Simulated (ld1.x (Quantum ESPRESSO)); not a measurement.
# Thallium: generating and testing a TM potential

Aim: build the potential from the settings below, then test how well it stands in for the atom: other configurations, scattering, ghost states and the plane-wave cutoff that it needs.

Method: ld1.x (Quantum ESPRESSO) 7.5, LDA (PW92), scalar-relativistic.

## 1. Starting point

Typed settings, in words:

```json
{"element": "thallium (Tl, Z = 81)", "type": "norm-conserving Troullier–Martins (Kleinman–Bylander form)", "frozen core": "[Xe] 4f14 5d10", "valence charge": "3", "reference configuration": "6s1 6p0 (charge +2)", "partial waves": "6s (bound): rc 2.10 bohr; 6p (bound, empty): rc 2.75 bohr; 6d channel at 0.45 Ry: rc 2.45 bohr", "local potential": "the d channel", "core correction": "a·sin(br)/r model core inside 2.00 bohr"}
```

The outer shells as boxes (Hund's rule for the drawing; the calculation is spin-unpolarised):

```
[Xe] core
4f [↑↓][↑↓][↑↓][↑↓][↑↓][↑↓][↑↓]
5d [↑↓][↑↓][↑↓][↑↓][↑↓]
6s [↑ ]
6p [  ][  ][  ]
```

## 2. Generating the potential

Tl.in

```
 &input
   title='Tl', zed=81., rel=1, dft='PW', iswitch=3,
   config='[Xe] 4f14 5d10 6s1 6p0 6d-2',
   nld=3, rlderiv=3.00, eminld=-4.0, emaxld=5.0, deld=0.02
 /
 &inputp
   pseudotype=2, tm=.true., lloc=2,
   nlcc=.true., rcore=2.00,
   file_pseudopw='Tl.UPF', file_wfcaegen='ae.wfc', file_wfcncgen='nc.wfc', file_beta='beta', file_chi='chi'
 /
3
6S  1  0   1.00   0.00  2.10  2.10  0.0
6P  2  1   0.00   0.00  2.75  2.75  0.0
6D  3  2  -2.00   0.45  2.45  2.45  0.0
 &test
   configts(1)='6s1 6p0'
 /
```

On the command line:

```
$ ld1.x < Tl.in > Tl.out
```

Output in Tl.out (without the banner and most projector matrices):

```text
     Program LD1 v.7.5
     --------------------------- All-electron run ----------------------------

     Tl
     scalar relativistic calculation

     atomic number is 81.00
     dft =PW   lsd =0 sic =0 latt =0  beta=0.20 tr2=1.0E-14
     Exchange-correlation= PW
                           (   1   4   0   0   0   0   0)
     mesh =1281 r(mesh) = 100.03807 a.u. xmin = -7.00 dx = 0.01250
     1 Ry =  13.60569312 eV, c = 137.03599908

     n l     nl                  e(Ry)          e(Ha)          e(eV)
     1 0     1S 1( 2.00)     -6290.6817     -3145.3408    -85589.0846
     2 0     2S 1( 2.00)     -1121.2245      -560.6123    -15255.0368
     2 1     2P 1( 6.00)      -964.7624      -482.3812    -13126.2616
     3 0     3S 1( 2.00)      -268.6102      -134.3051     -3654.6278
     3 1     3P 1( 6.00)      -223.5929      -111.7964     -3042.1363
     4 0     4S 1( 2.00)       -60.9275       -30.4637      -828.9602
     4 1     4P 1( 6.00)       -46.1696       -23.0848      -628.1696
     3 2     3D 1(10.00)      -176.9173       -88.4587     -2407.0831
     5 0     5S 1( 2.00)       -10.9757        -5.4879      -149.3326
     5 1     5P 1( 6.00)        -6.9306        -3.4653       -94.2958
     4 2     4D 1(10.00)       -28.8807       -14.4403      -392.9415
     4 3     4F 1(14.00)        -9.7348        -4.8674      -132.4484
     5 2     5D 1(10.00)        -2.4563        -1.2282       -33.4197
     6 0     6S 1( 1.00)        -1.8977        -0.9489       -25.8198
     6 1     6P 1( 0.00)        -1.1991        -0.5995       -16.3145

     final scf error:  3.0E-15 reached in  37 iterations

     Etot =  -40467.985156 Ry,  -20233.992578 Ha, -550594.987345 eV

     Ekin =   45584.741184 Ry,   22792.370592 Ha,  620211.999635 eV
     Encl = -100853.082103 Ry,  -50426.541052 Ha,-1372176.085604 eV
     Eh   =   15534.123163 Ry,    7767.061581 Ha,  211352.512685 eV
     Exc  =    -733.767400 Ry,    -366.883700 Ha,   -9983.414062 eV

     normalization and overlap integrals

     s(1S/1S) =  1.000000  <r> =   0.0163  <r2> =    0.0004  r(max) =   0.0100
     s(2S/2S) =  1.000000  <r> =   0.0688  <r2> =    0.0056  r(max) =   0.0582
     s(2P/2P) =  1.000000  <r> =   0.0624  <r2> =    0.0048  r(max) =   0.0482
     s(3S/3S) =  1.000000  <r> =   0.1777  <r2> =    0.0361  r(max) =   0.1642
     s(3P/3P) =  1.000000  <r> =   0.1794  <r2> =    0.0373  r(max) =   0.1642
     s(4S/4S) =  1.000000  <r> =   0.3919  <r2> =    0.1733  r(max) =   0.3699
     s(4P/4P) =  1.000000  <r> =   0.4179  <r2> =    0.1984  r(max) =   0.3889
     s(3D/3D) =  1.000000  <r> =   0.1625  <r2> =    0.0309  r(max) =   0.1327
     s(5S/5S) =  1.000000  <r> =   0.8759  <r2> =    0.8604  r(max) =   0.8030
     s(5P/5P) =  1.000000  <r> =   1.0062  <r2> =    1.1436  r(max) =   0.8986
     s(4D/4D) =  1.000000  <r> =   0.4400  <r2> =    0.2236  r(max) =   0.3938
     s(4F/4F) =  1.000000  <r> =   0.4677  <r2> =    0.2629  r(max) =   0.3563
     s(5D/5D) =  1.000000  <r> =   1.3637  <r2> =    2.1661  r(max) =   1.1113
     s(6S/6S) =  1.000000  <r> =   2.2600  <r2> =    5.7275  r(max) =   1.9998
     s(6P/6P) =  1.000000  <r> =   2.8655  <r2> =    9.2329  r(max) =   2.5044

     ------------------------ End of All-electron run ------------------------

     --------------------- Generating NC pseudopotential ---------------------

      Generating local pot.: lloc=2, matching radius rcloc =   2.4500

      Computing core charge for nlcc:

       r > 2.02 : true rho core
       r < 2.02 : rho core = a sin(br)/r    a=   3.08  b=   1.32

      Integrated core pseudo-charge :   6.19

      Wfc   6S  rcut= 2.076  Using Troullier-Martins method

      Wfc   6P  rcut= 2.733  Using Troullier-Martins method

     ------------------- End of pseudopotential generation -------------------

     [... the all-electron block is printed once more ...]


     Computing logarithmic derivative in   3.00213
     Computing logarithmic derivative in   3.00213
     Computing the partial wave expansion
     R is outside the sphere for l=    0 j= 0.00
     R is outside the sphere for l=    1 j= 0.00
       no projector for channel:   2

     ---------------------- Testing the pseudopotential ----------------------

     Tl
     scalar relativistic calculation

     atomic number is 81.00   valence charge is  3.00
     dft =PW   lsd =0 sic =0 latt =0  beta=0.20 tr2=1.0E-14
     mesh =1281 r(mesh) = 100.03807 xmin = -7.00 dx = 0.01250

     n l     nl             e AE (Ry)        e PS (Ry)    De AE-PS (Ry)
     1 0     6S   1( 1.00)       -1.89772       -1.89772        0.00001
     2 1     6P   1( 0.00)       -1.19909       -1.19909        0.00000

     eps = 1.5E-15  iter =  3

     Etot =  -40467.985156 Ry,  -20233.992578 Ha, -550594.987345 eV
     Etotps =    -7.450736 Ry,      -3.725368 Ha,    -101.372422 eV

     Ekin =       0.600377 Ry,       0.300189 Ha,       8.168548 eV
     Encl =      -1.202810 Ry,      -0.601405 Ha,     -16.365062 eV
     Ehrt =       0.396542 Ry,       0.198271 Ha,       5.395230 eV
     Ecxc =      -5.944632 Ry,      -2.972316 Ha,     -80.880835 eV
     (Ecc =      -5.182582 Ry,      -2.591291 Ha,     -70.512627 eV)
     Epseu=      -1.300213 Ry,      -0.650107 Ha,     -17.690303 eV

     ---------------------- End of pseudopotential test ----------------------
```

Run time: 2.2 s. Hardware: 1 thread of Neoverse-V1, shared host. (Generation and the later configuration tests together.)

Partial waves on a coarse radial grid (AE all-electron, PS pseudo):

| r (bohr) | 6s AE | 6s PS | 6p AE | 6p PS |
| --- | --- | --- | --- | --- |
| 0.138 | -0.1763 | 0.0169 | -0.1358 | 0.0027 |
| 0.275 | 0.2318 | 0.0358 | 0.1659 | 0.0109 |
| 0.413 | 0.0872 | 0.0591 | 0.1219 | 0.0249 |
| 0.550 | -0.2511 | 0.0892 | -0.1208 | 0.0448 |
| 0.688 | -0.3910 | 0.1296 | -0.2865 | 0.0714 |
| 0.825 | -0.3183 | 0.1829 | -0.3167 | 0.1049 |
| 0.963 | -0.1274 | 0.2521 | -0.2458 | 0.1462 |
| 1.100 | 0.0965 | 0.3367 | -0.1208 | 0.1951 |
| 1.238 | 0.3075 | 0.4341 | 0.0249 | 0.2518 |
| 1.375 | 0.4806 | 0.5350 | 0.1676 | 0.3145 |
| 1.513 | 0.6117 | 0.6293 | 0.2977 | 0.3818 |
| 1.650 | 0.7007 | 0.7045 | 0.4080 | 0.4497 |
| 1.788 | 0.7543 | 0.7547 | 0.4985 | 0.5149 |
| 1.925 | 0.7779 | 0.7779 | 0.5682 | 0.5724 |
| 2.062 | 0.7782 | 0.7782 | 0.6192 | 0.6191 |
| 2.200 | 0.7608 | 0.7608 | 0.6539 | 0.6531 |
| 2.338 | 0.7303 | 0.7303 | 0.6738 | 0.6735 |
| 2.475 | 0.6912 | 0.6912 | 0.6813 | 0.6813 |
| 2.613 | 0.6460 | 0.6460 | 0.6784 | 0.6784 |
| 2.750 | 0.5981 | 0.5981 | 0.6671 | 0.6671 |
| 2.888 | 0.5486 | 0.5486 | 0.6490 | 0.6490 |
| 3.025 | 0.4999 | 0.4999 | 0.6259 | 0.6259 |
| 3.162 | 0.4526 | 0.4526 | 0.5988 | 0.5988 |
| 3.300 | 0.4071 | 0.4071 | 0.5689 | 0.5689 |
| 3.438 | 0.3644 | 0.3644 | 0.5371 | 0.5371 |
| 3.575 | 0.3249 | 0.3249 | 0.5046 | 0.5046 |

## 3. Transferability test

Tl.test.in

```
 &input
   title='Tl', zed=81., rel=1, dft='PW', iswitch=2,
   config='[Xe] 4f14 5d10 6s1 6p0 6d-2'
 /
 &test
   file_pseudo='Tl.UPF', nconf=10,
   configts(1)='6s1 6p0',
   configts(2)='6s2 6p1',
   configts(3)='6s2 6p0',
   configts(4)='6s2 6p0.5',
   configts(5)='6s2 6p1.3',
   configts(6)='6s1 6p2',
   configts(7)='6s1 6p1',
   configts(8)='6s0 6p3',
   configts(9)='6s1 6p0', lsdts(9)=1,
   configts(10)='6s2 6p1', lsdts(10)=1
 /
```

On the command line:

```
$ ld1.x < Tl.test.in > Tl.test.out
```

Tl.test.out, the pseudopotential blocks:

```text
     ---------------------- Testing the pseudopotential ----------------------

     Tl
     scalar relativistic calculation

     atomic number is 81.00   valence charge is  3.00
     dft =PW   lsd =0 sic =0 latt =0  beta=0.20 tr2=1.0E-14
     mesh =1281 r(mesh) = 100.03807 xmin = -7.00 dx = 0.01250

     n l     nl             e AE (Ry)        e PS (Ry)    De AE-PS (Ry)
     1 0     6S   1( 1.00)       -1.89772       -1.89772        0.00001
     2 1     6P   1( 0.00)       -1.19909       -1.19909        0.00000

     eps = 1.9E-15  iter =  3

     Etot =  -40467.985156 Ry,  -20233.992578 Ha, -550594.987343 eV
     Etotps =    -7.450736 Ry,      -3.725368 Ha,    -101.372422 eV

     Ekin =       0.600377 Ry,       0.300189 Ha,       8.168548 eV
     Encl =      -1.202810 Ry,      -0.601405 Ha,     -16.365062 eV
     Ehrt =       0.396542 Ry,       0.198271 Ha,       5.395230 eV
     Ecxc =      -5.944632 Ry,      -2.972316 Ha,     -80.880835 eV
     (Ecc =      -5.182582 Ry,      -2.591291 Ha,     -70.512627 eV)
     Epseu=      -1.300213 Ry,      -0.650107 Ha,     -17.690303 eV

     ---------------------- End of pseudopotential test ----------------------

     ---------------------- Testing the pseudopotential ----------------------

     Tl
     [...]
     n l     nl             e AE (Ry)        e PS (Ry)    De AE-PS (Ry)
     1 0     6S   1( 2.00)       -0.72246       -0.69776       -0.02471  !
     2 1     6P   1( 1.00)       -0.18932       -0.18151       -0.00781  !

     eps = 8.1E-16  iter = 12

     Etot =  -40469.940093 Ry,  -20234.970047 Ha, -550621.585612 eV
     Etotps =    -9.380967 Ry,      -4.690483 Ha,    -127.634555 eV
     dEtot_ae =      -1.954937 Ry
     dEtot_ps =      -1.930231 Ry,   Delta E=      -0.024706 Ry

     [...]
     ---------------------- End of pseudopotential test ----------------------

     ---------------------- Testing the pseudopotential ----------------------

     Tl
     [...]
     n l     nl             e AE (Ry)        e PS (Ry)    De AE-PS (Ry)
     1 0     6S   1( 2.00)       -1.22645       -1.20076       -0.02569  !
     2 1     6P   1( 0.00)       -0.62020       -0.60661       -0.01359  !

     eps = 8.6E-15  iter =  5

     Etot =  -40469.542945 Ry,  -20234.771473 Ha, -550616.182140 eV
     Etotps =    -8.995059 Ry,      -4.497530 Ha,    -122.384017 eV
     dEtot_ae =      -1.557789 Ry
     dEtot_ps =      -1.544324 Ry,   Delta E=      -0.013465 Ry

     [...]
     ---------------------- End of pseudopotential test ----------------------

     ---------------------- Testing the pseudopotential ----------------------

     Tl
     [...]
     n l     nl             e AE (Ry)        e PS (Ry)    De AE-PS (Ry)
     1 0     6S   1( 2.00)       -0.96145       -0.93454       -0.02691  !
     2 1     6P   1( 0.50)       -0.39363       -0.38183       -0.01180  !

     eps = 6.4E-17  iter =  7

     Etot =  -40469.795582 Ry,  -20234.897791 Ha, -550619.619438 eV
     Etotps =    -9.241367 Ry,      -4.620684 Ha,    -125.735204 eV
     dEtot_ae =      -1.810426 Ry
     dEtot_ps =      -1.790631 Ry,   Delta E=      -0.019794 Ry

     [...]
     ---------------------- End of pseudopotential test ----------------------

     ---------------------- Testing the pseudopotential ----------------------

     Tl
     [...]
     n l     nl             e AE (Ry)        e PS (Ry)    De AE-PS (Ry)
     1 0     6S   1( 2.00)       -0.59747       -0.57558       -0.02189  !
     2 1     6P   1( 1.30)       -0.08274       -0.07813       -0.00461

     eps = 3.9E-15  iter = 21

     Etot =  -40469.980508 Ry,  -20234.990254 Ha, -550622.135481 eV
     Etotps =    -9.419530 Ry,      -4.709765 Ha,    -128.159240 eV
     dEtot_ae =      -1.995351 Ry
     dEtot_ps =      -1.968795 Ry,   Delta E=      -0.026556 Ry

     [...]
     ---------------------- End of pseudopotential test ----------------------

     ---------------------- Testing the pseudopotential ----------------------

     Tl
     [...]
     n l     nl             e AE (Ry)        e PS (Ry)    De AE-PS (Ry)
     1 0     6S   1( 1.00)       -0.81474       -0.79880       -0.01594  !
     2 1     6P   1( 2.00)       -0.24803       -0.24236       -0.00568  !

     eps = 1.2E-15  iter =  7

     Etot =  -40469.389941 Ry,  -20234.694970 Ha, -550614.100407 eV
     Etotps =    -8.844190 Ry,      -4.422095 Ha,    -120.331334 eV
     dEtot_ae =      -1.404784 Ry
     dEtot_ps =      -1.393454 Ry,   Delta E=      -0.011330 Ry

     [...]
     ---------------------- End of pseudopotential test ----------------------

     ---------------------- Testing the pseudopotential ----------------------

     Tl
     [...]
     n l     nl             e AE (Ry)        e PS (Ry)    De AE-PS (Ry)
     1 0     6S   1( 1.00)       -1.31909       -1.30523       -0.01387  !
     2 1     6P   1( 1.00)       -0.69221       -0.68470       -0.00751  !

     eps = 4.3E-17  iter =  7

     Etot =  -40468.927030 Ry,  -20234.463515 Ha, -550607.802190 eV
     Etotps =    -8.388290 Ry,      -4.194145 Ha,    -114.128504 eV
     dEtot_ae =      -0.941874 Ry
     dEtot_ps =      -0.937555 Ry,   Delta E=      -0.004319 Ry

     [...]
     ---------------------- End of pseudopotential test ----------------------

     ---------------------- Testing the pseudopotential ----------------------

     Tl
     [...]
     n l     nl             e AE (Ry)        e PS (Ry)    De AE-PS (Ry)
     1 0     6S   1( 0.00)       -0.89481       -0.88706       -0.00775  !
     2 1     6P   1( 3.00)       -0.29829       -0.29482       -0.00347

     eps = 6.6E-15  iter =  7

     Etot =  -40468.808156 Ry,  -20234.404078 Ha, -550606.184821 eV
     Etotps =    -8.269541 Ry,      -4.134771 Ha,    -112.512837 eV
     dEtot_ae =      -0.822999 Ry
     dEtot_ps =      -0.818805 Ry,   Delta E=      -0.004194 Ry

     [...]
     ---------------------- End of pseudopotential test ----------------------

     ---------------------- Testing the pseudopotential ----------------------

     Tl
     [...]
     n l     nl             e AE (Ry)        e PS (Ry)    De AE-PS (Ry)
     1 0     6S   1( 1.00)       -1.92405       -1.92530        0.00125
     2 1     6P   1( 0.00)       -1.22334       -1.22364        0.00030
     1 0     6S   2( 0.00)       -1.86527       -1.86440       -0.00086
     2 1     6P   2( 0.00)       -1.16799       -1.16808        0.00009

     eps = 1.9E-16  iter =  4

     Etot =  -40467.999724 Ry,  -20233.999862 Ha, -550595.185540 eV
     Etotps =    -7.465852 Ry,      -3.732926 Ha,    -101.578096 eV
     dEtot_ae =      -0.014567 Ry
     dEtot_ps =      -0.015117 Ry,   Delta E=       0.000550 Ry

     [...]
     ---------------------- End of pseudopotential test ----------------------

     ---------------------- Testing the pseudopotential ----------------------

     Tl
     [...]
     n l     nl             e AE (Ry)        e PS (Ry)    De AE-PS (Ry)
     1 0     6S   1( 1.00)       -0.73366       -0.70882       -0.02484  !
     2 1     6P   1( 1.00)       -0.20374       -0.19561       -0.00813  !
     1 0     6S   2( 1.00)       -0.70443       -0.67956       -0.02487  !
     2 1     6P   2( 0.00)       -0.16723       -0.15948       -0.00775  !

     eps = 9.7E-15  iter =  9

     Etot =  -40469.949121 Ry,  -20234.974560 Ha, -550621.708443 eV
     Etotps =    -9.389898 Ry,      -4.694949 Ha,    -127.756065 eV
     dEtot_ae =      -1.963965 Ry
     dEtot_ps =      -1.939162 Ry,   Delta E=      -0.024803 Ry

     [...]
     ---------------------- End of pseudopotential test ----------------------
```

Energies count from the reference configuration 6s1 6p0; the error is all-electron less pseudo. Spin-polarised rows fill open shells by Hund's rule and count from the unpolarised reference.

```tsv
valence configuration	charge	ΔE all-electron (eV)	error AE − PS (meV)
6s2 6p1	0	-26.598	-336
6s2 6p0	+1	-21.195	-183
6s2 6p0.5	+0.5	-24.632	-269
6s2 6p1.3	-0.3	-27.148	-361
6s1 6p2	0	-19.113	-154
6s1 6p1	+1	-12.815	-59
6s0 6p3	0	-11.197	-57
6s1 6p0 (spin-polarised)	+2	-0.198	+7.5
6s2 6p1 (spin-polarised)	0	-26.721	-337
```

## 4. Logarithmic derivatives

Taken from the files of the generation run. The phase is arctan(r·u′/u) with u = r·R, unwrapped, with energies in Ry. A pole is an energy at which the radial function vanishes at the test radius. The pseudo phase is shifted by a multiple of π to meet the all-electron one at the reference energy. Levels narrower than the energy grid can be missing from the poles. The last column is the largest difference on the grid between −1 and +1 Ry.

```tsv
channel	radius (bohr)	reference (Ry)	poles AE	poles PS	window around the reference with phases within 0.05 rad (Ry)	largest difference near zero (rad)
s	3.00	-1.90	-1.23	-1.22, 3.01	below 1.2	0.016
p	3.00	-1.20	0.12	0.17	below 1.7	0.016
d	3.00	0.45	-2.38, 2.36	1.47, 4.40	0.1 to 1.1	0.099
```

Phases (rad) along the scan:

| E (Ry) | d AE | d PS | p AE | p PS |
| --- | --- | --- | --- | --- |
| -4.00 | 1.369 | -1.762 | 1.352 | 1.354 |
| -3.52 | 1.345 | -1.778 | 1.324 | 1.327 |
| -3.04 | 1.297 | -1.799 | 1.282 | 1.285 |
| -2.56 | 0.700 | -1.826 | 1.211 | 1.215 |
| -2.08 | -1.764 | -1.864 | 1.060 | 1.064 |
| -1.60 | -1.854 | -1.922 | 0.544 | 0.549 |
| -1.12 | -1.953 | -2.021 | -0.877 | -0.877 |
| -0.64 | -2.144 | -2.226 | -1.365 | -1.362 |
| -0.16 | -2.702 | -2.801 | -1.519 | -1.513 |
| 0.32 | -3.879 | -3.884 | -1.602 | -1.591 |
| 0.80 | -4.378 | -4.395 | -1.664 | -1.647 |
| 1.28 | -4.553 | -4.626 | -1.726 | -1.698 |
| 1.76 | -4.642 | -4.954 | -1.806 | -1.755 |
| 2.24 | -4.700 | -7.381 | -1.945 | -1.833 |
| 2.72 | -4.746 | -7.679 | -2.302 | -1.968 |
| 3.20 | -4.788 | -7.761 | -3.450 | -2.289 |
| 3.68 | -4.835 | -7.807 | -4.226 | -3.248 |
| 4.16 | -4.897 | -7.840 | -4.452 | -4.111 |
| 4.64 | -5.000 | -7.867 | -4.551 | -4.391 |

## 5. Cutoff and ghost test in a Bessel basis

This step uses the generator's waves and projectors in a separate script. Basis: spherical Bessel functions vanishing at 20 bohr, q² up to the cutoff; potential fixed at the reference.

All-electron valence levels (Ry): 6s -1.8977, 6p -1.1991. The lowest levels of each channel (Ry) by cutoff; the last column sums, over occupied levels, occupation times the distance from the level at 400 Ry. A positive value at high cutoff is not a bound level.

| cutoff (Ry) | s #1 | s #2 | p #1 | p #2 | d #1 | f #1 | Σ f·Δε (mRy) |
| --- | --- | --- | --- | --- | --- | --- | --- |
| 8 | -11.6025 | -1.8773 | -1.2004 | -0.4935 | -0.5547 | -0.2839 | 20.4 |
| 10 | -13.1472 | -1.8898 | -1.2319 | -1.1804 | -0.5549 | -0.2842 | 7.9 |
| 12 | -13.9518 | -1.8919 | -2.5698 | -1.1982 | -0.5553 | -0.2843 | 5.8 |
| 15 | -14.2650 | -1.8920 | -4.3093 | -1.1983 | -0.5567 | -0.2843 | 5.7 |
| 18 | -14.3603 | -1.8934 | -5.0152 | -1.1986 | -0.5597 | -0.2843 | 4.3 |
| 21 | -14.3639 | -1.8950 | -5.4151 | -1.1989 | -0.5613 | -0.2843 | 2.7 |
| 25 | -14.3640 | -1.8964 | -5.6898 | -1.1990 | -0.5621 | -0.2844 | 1.3 |
| 30 | -14.3643 | -1.8973 | -5.8001 | -1.1991 | -0.5625 | -0.2844 | 0.4 |
| 35 | -14.3669 | -1.8974 | -5.8537 | -1.1991 | -0.5625 | -0.2844 | 0.3 |
| 40 | -14.3696 | -1.8975 | -5.8740 | -1.1991 | -0.5625 | -0.2844 | 0.3 |
| 400 | -14.3737 | -1.8977 | -5.8937 | -1.1991 | -0.5627 | -0.2845 | 0.0 |

The sum stays within 10 mRy from 10 Ry and within 1 mRy from 30 Ry. The sum leaves out empty levels, which can need more. Ghost test: ghost states, bound below the all-electron valence or empty levels of the same l: s at -195.6 eV, p at -80.2 eV.

## 6. Results

| quantity | value |
| --- | --- |
| cutoffs for 10 and 1 mRy, occupied levels | 10 Ry and 30 Ry |
| bound ghosts | s at -195.56 eV, p at -80.19 eV |
| largest test error (AE − PS), unpolarised tests | -361 meV, for 6s2 6p1.3 |
| largest phase difference near zero energy, channels read | 0.099 rad |

**Reading.** It has a bound ghost (s, p), a state that the atom doesn't have, and that rules the file out. The worst unpolarised test, 6s2 6p1.3, is off by 361 meV on 27.1 eV; by total energies transferability rates as poor. The potential is soft on the atom at that tolerance: the looser tolerance needs 10 Ry. The tighter tolerance needs 30 Ry, and converged work needs a cutoff nearer that. That counts occupied waves only; other projectors can need more. Of the channels read, d scatters worst near zero energy, by up to 0.10 rad. All of this concerns the isolated atom, not yet a solid.
